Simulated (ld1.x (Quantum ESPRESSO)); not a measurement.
# Chlorine: generating and testing a PAW potential

Task: generate the file, and judge it by its errors in other configurations, its logarithmic derivatives, its ghosts and its cutoff.

The numbers are computed with ld1.x (Quantum ESPRESSO) 7.5 (LDA (PZ), scalar-relativistic, spin-unpolarised reference atom).

## Step 1: The design

Typed settings, in words:

```json
{
  "element": "chlorine (Cl, Z = 17)",
  "type": "PAW",
  "frozen core": "[He]",
  "valence charge": "15",
  "reference configuration": "2s2 2p6 3s2 3p3.5 (charge +1.5)",
  "partial waves": "2s (bound): rcut 0.75, rcutus 0.80 bohr; 3s (bound): rcut 0.75, rcutus 0.80 bohr; 2p (bound): rcut 0.65, rcutus 0.70 bohr; 3p (bound): rcut 0.65, rcutus 0.70 bohr",
  "local potential": "all-electron potential smoothed inside 0.75 bohr (lloc = -1)",
  "core correction": "a·sin(br)/r model core inside 0.65 bohr",
  "augmentation charge": "PSQ, inside the norm-conserving radii"
}
```

An earlier all-electron run gives the scale for the radii.

All-electron outer shells of the reference configuration (LDA (PZ), scalar-relativistic, ld1.x):

```
shell  level (eV)  outermost node (bohr)  outermost maximum (bohr)
   1s    -2762.53                      –                      0.06
   2s     -271.78                   0.12                      0.36
   2p     -211.75                      –                      0.30
   3s      -38.31                   0.55                      1.26
   3p      -25.48                   0.53                      1.37
   3d       -8.76                      –                      1.83
```

## Step 2: Generating the potential

Cl.in reads:

```
 &input
   title='Cl', zed=17., rel=1, dft='PZ', iswitch=3,
   config='[Ne] 3s2 3p3.5',
   nld=2, rlderiv=0.90, eminld=-22.0, emaxld=5.0, deld=0.1
 /
 &inputp
   pseudotype=3, lpaw=.true., tm=.true., lloc=-1, rcloc=0.75,
   nlcc=.true., rcore=0.65,
   which_augfun='PSQ', rmatch_augfun_nc=.true.,
   file_pseudopw='Cl.UPF', file_wfcaegen='ae.wfc', file_wfcncgen='nc.wfc', file_beta='beta', file_chi='chi', file_wfcusgen='us.wfc'
 /
4
2S  1  0   2.00   0.00  0.75  0.80  0.0
3S  2  0   2.00   0.00  0.75  0.80  0.0
2P  2  1   6.00   0.00  0.65  0.70  0.0
3P  3  1   3.50   0.00  0.65  0.70  0.0
 &test
   configts(1)='2s2 2p6 3s2 3p3.5'
 /
```

Started as:

```console
$ ld1.x < Cl.in > Cl.out
```

Output in Cl.out (without the banner and most projector matrices):

```text
     Program LD1 v.7.5
     --------------------------- All-electron run ----------------------------

     Cl
     scalar relativistic calculation

     atomic number is 17.00
     dft =PZ   lsd =0 sic =0 latt =0  beta=0.20 tr2=1.0E-14
     Exchange-correlation= PZ
                           (   1   1   0   0   0   0   0)
     mesh =1157 r(mesh) = 101.16842 a.u. xmin = -7.00 dx = 0.01250
     1 Ry =  13.60569312 eV, c = 137.03599908

     n l     nl                  e(Ry)          e(Ha)          e(eV)
     1 0     1S 1( 2.00)      -203.0419      -101.5210     -2762.5258
     2 0     2S 1( 2.00)       -19.9757        -9.9878      -271.7827
     2 1     2P 1( 6.00)       -15.5633        -7.7816      -211.7494
     3 0     3S 1( 2.00)        -2.8155        -1.4077       -38.3062
     3 1     3P 1( 3.50)        -1.8724        -0.9362       -25.4759

     final scf error:  5.1E-15 reached in  29 iterations

     Etot =    -918.378513 Ry,    -459.189257 Ha,  -12495.176220 eV

     Ekin =     921.894879 Ry,     460.947440 Ha,   12543.018816 eV
     Encl =   -2171.628589 Ry,   -1085.814294 Ha,  -29546.512157 eV
     Eh   =     383.633158 Ry,     191.816579 Ha,    5219.595015 eV
     Exc  =     -52.277961 Ry,     -26.138980 Ha,    -711.277894 eV

     normalization and overlap integrals

     s(1S/1S) =  1.000000  <r> =   0.0912  <r2> =    0.0112  r(max) =   0.0596
     s(2S/2S) =  1.000000  <r> =   0.4457  <r2> =    0.2361  r(max) =   0.3649
     s(2P/2P) =  1.000000  <r> =   0.4073  <r2> =    0.2068  r(max) =   0.3025
     s(3S/3S) =  1.000000  <r> =   1.4662  <r2> =    2.4802  r(max) =   1.2577
     s(3P/3P) =  1.000000  <r> =   1.6502  <r2> =    3.1986  r(max) =   1.3727

     ------------------------ End of All-electron run ------------------------

     --------------------- Generating PAW atomic setup --------------------

      Generating local potential from pseudized AE potential:
      Matching radius rcloc =   0.7500

      Local pseudo, rcloc= 0.753 Estimated cut-off energy=    41.47 Ry

      Computing core charge for nlcc:

       r > 0.66 : true rho core
       r < 0.66 : rho core = a sin(br)/r    a=   0.00  b=   4.52

      Integrated core pseudo-charge :   0.00
      Wfc-us  2S rcutus= 0.792  Estimated cut-off energy=    85.46 Ry
      Wfc-us  3S rcutus= 0.792  Estimated cut-off energy=   180.18 Ry
      Wfc-us  2P rcutus= 0.699  Estimated cut-off energy=   169.04 Ry
      Wfc-us  3P rcutus= 0.699  Estimated cut-off energy=   325.57 Ry

     Required augmentation: PSQ   radius:    0.800000

     Q pseudized with Bessel functions
     Expected ecutrho=     924.3779 due to l1=  0   l2=  1

     Estimated PAW energy = -380.020358 Ryd

     The PAW screened D coefficients
    -1.60014     3.92984     0.00000     0.00000
     3.92984     1.23197     0.00000     0.00000
     0.00000     0.00000   -14.12479    -3.50691
     0.00000     0.00000    -3.50691    -4.03538

     The PAW descreened D coefficients (US)
    -0.00320    -2.89674     0.00000     0.00000
    -2.89674    -4.82741     0.00000     0.00000
     0.00000     0.00000     1.20659    -3.73378
     0.00000     0.00000    -3.73378    -6.89155

     ------------------- End of pseudopotential generation -------------------

     [... the all-electron block is printed once more ...]


     Computing logarithmic derivative in   0.90308
     Computing logarithmic derivative in   0.90308
     Computing the partial wave expansion
     R is outside the sphere for l=    0 j= 0.00
     R is outside the sphere for l=    0 j= 0.00
     R is outside the sphere for l=    1 j= 0.00
     R is outside the sphere for l=    1 j= 0.00

     ---------------------- Testing the pseudopotential ----------------------

     Cl
     scalar relativistic calculation

     atomic number is 17.00   valence charge is 15.00
     dft = SLA  PZ   NOGX NOGC   lsd =0 sic =0 latt =0  beta=0.20 tr2=1.0E-14
     mesh =1157 r(mesh) = 101.16842 xmin = -7.00 dx = 0.01250

     n l     nl             e AE (Ry)        e PS (Ry)    De AE-PS (Ry)
     1 0     2S   1( 2.00)      -19.97566      -19.97560       -0.00006
     2 1     2P   1( 6.00)      -15.56329      -15.56317       -0.00012
     2 0     3S   1( 2.00)       -2.81546       -2.81551        0.00006
     3 1     3P   1( 3.50)       -1.87245       -1.87234       -0.00011

     eps = 8.8E-15  iter = 12

     Etot =    -918.378513 Ry,    -459.189257 Ha,  -12495.176220 eV
     Etotps =  -380.019943 Ry,    -190.009971 Ha,   -5170.434724 eV

     Ekin =     370.671933 Ry,     185.335967 Ha,    5043.248575 eV
     Encl =    -923.710753 Ry,    -461.855377 Ha,  -12567.725042 eV
     Ehrt =     225.297624 Ry,     112.648812 Ha,    3065.330331 eV
     Ecxc =     -52.278747 Ry,     -26.139373 Ha,    -711.288588 eV
     (Ecc =      -0.000001 Ry,      -0.000001 Ha,      -0.000016 eV)

     ---------------------- End of pseudopotential test ----------------------
```

It took 1.4 s on 1 thread, shared host. (Generation and the later configuration tests together.)

All-electron and pseudo partial waves u(r) = r·R(r), from the program's wave files:

```tsv
r (bohr)	3p AE	3p PS
0.040	-0.0571	-0.0334
0.080	-0.1638	-0.1271
0.120	-0.2666	-0.2625
0.160	-0.3439	-0.4130
0.200	-0.3893	-0.5501
0.240	-0.4037	-0.6484
0.280	-0.3911	-0.6913
0.320	-0.3567	-0.6730
0.360	-0.3054	-0.5993
0.400	-0.2419	-0.4840
0.440	-0.1700	-0.3461
0.480	-0.0930	-0.2041
0.520	-0.0136	-0.0722
0.560	0.0662	0.0422
0.600	0.1447	0.1381
0.640	0.2206	0.2198
0.680	0.2930	0.2930
0.720	0.3612	0.3612
0.760	0.4249	0.4249
0.800	0.4836	0.4836
0.840	0.5373	0.5373
0.880	0.5859	0.5859
0.920	0.6296	0.6296
0.960	0.6683	0.6683
1.000	0.7022	0.7022
1.040	0.7316	0.7316
```

(Part 1 of 2 ends here.)
